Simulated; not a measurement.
# AlInSb2: the cost of one run

Program: an electronic-structure code. Level of theory: DFT r2SCAN, scalar-relativistic, plane waves, PAW. These are calculated values, not measurements.

3 further runs of the same task are left out: 3 set aside as unsound or not needed.

## 1. Starting point

Symmetry: P3m1, No. 156, trigonal system. The conventional cell has a = 3.143 Å, b = 3.143 Å, c = 5.093 Å, α = 90.00°, β = 90.00°, γ = 120.00°. Al (site symmetry 3m) has 4 N at 1.89 to 1.90 Å as nearest neighbours. Around Ga (site symmetry 3m) lie 4 N at 1.93 to 1.96 Å. N (site symmetry 3m) is surrounded by 3 Al at 1.90 Å and 1 Ga at 1.96 Å. N (site symmetry 3m) has 1 Al at 1.89 Å and 3 Ga at 1.93 Å as nearest neighbours.

Structure file:

```cif
data_structure
_symmetry_space_group_name_H-M 'P 1'
_symmetry_Int_Tables_number 1
_cell_length_a 3.1434
_cell_length_b 3.1434
_cell_length_c 5.0931
_cell_angle_alpha 90.000
_cell_angle_beta 90.000
_cell_angle_gamma 120.000
_cell_volume 43.58
loop_
_atom_site_label
_atom_site_type_symbol
_atom_site_fract_x
_atom_site_fract_y
_atom_site_fract_z
_atom_site_occupancy
Al1 Al 0.00000 0.00000 0.99931 1
Ga1 Ga 0.66667 0.33333 0.49730 1
N1 N 0.66667 0.33333 0.11220 1
N2 N 0.00000 0.00000 0.62758 1
```

It goes back to an entry of the Materials Project, which need not be the stable form.

This cell was relaxed beforehand with the same method: volume 10.90 Å³/atom, gap on the mesh 3.39 eV.

## 2. The substitution Ga → In, N → Sb

AlInSb2 starts from the relaxed positions of AlGaN2, with all lengths scaled by 1.250, a guess from tabulated radii.

## 3. Quick check of gap, pressure and forces (AlInSb2)

Contents of input.yaml:

```yaml
crystal:
  lattice:
    - [3.9290514885, 0.0, 0.0]
    - [-1.9645257442, 3.4026584019, 0.0]
    - [0.0, 0.0, 6.3660637305]
  atoms:
    - { symbol: Al, position: [0.0, 0.0, 0.9993125558] }
    - { symbol: In, position: [0.6666666667, 0.3333333333, 0.4973012055] }
    - { symbol: Sb, position: [0.6666666667, 0.3333333333, 0.1122040998] }
    - { symbol: Sb, position: [0.0, 0.0, 0.6275821489] }
basis:
  ecutwfc: 500
kpoints:
  mp_grid: { grid: [6, 6, 4] }
hamiltonian:
  xc: r2scan
scf:
  occupations: { method: gaussian, width: 0.1 }
output:
  forces: true
  stress: true
  eigenvalues: true
```

On the command line:

```
> dft run input.yaml --threads 1 --pin off --max-ram 2560MiB --backend cpu --events-out ev --progress --plain --runs-dir out
```

**Question.** How long does this run take on 1 thread of AMD EPYC 7R43 (Zen 3), shared host, and how much memory does it need?

About 9.2 s, with a peak of 0.55 GiB.
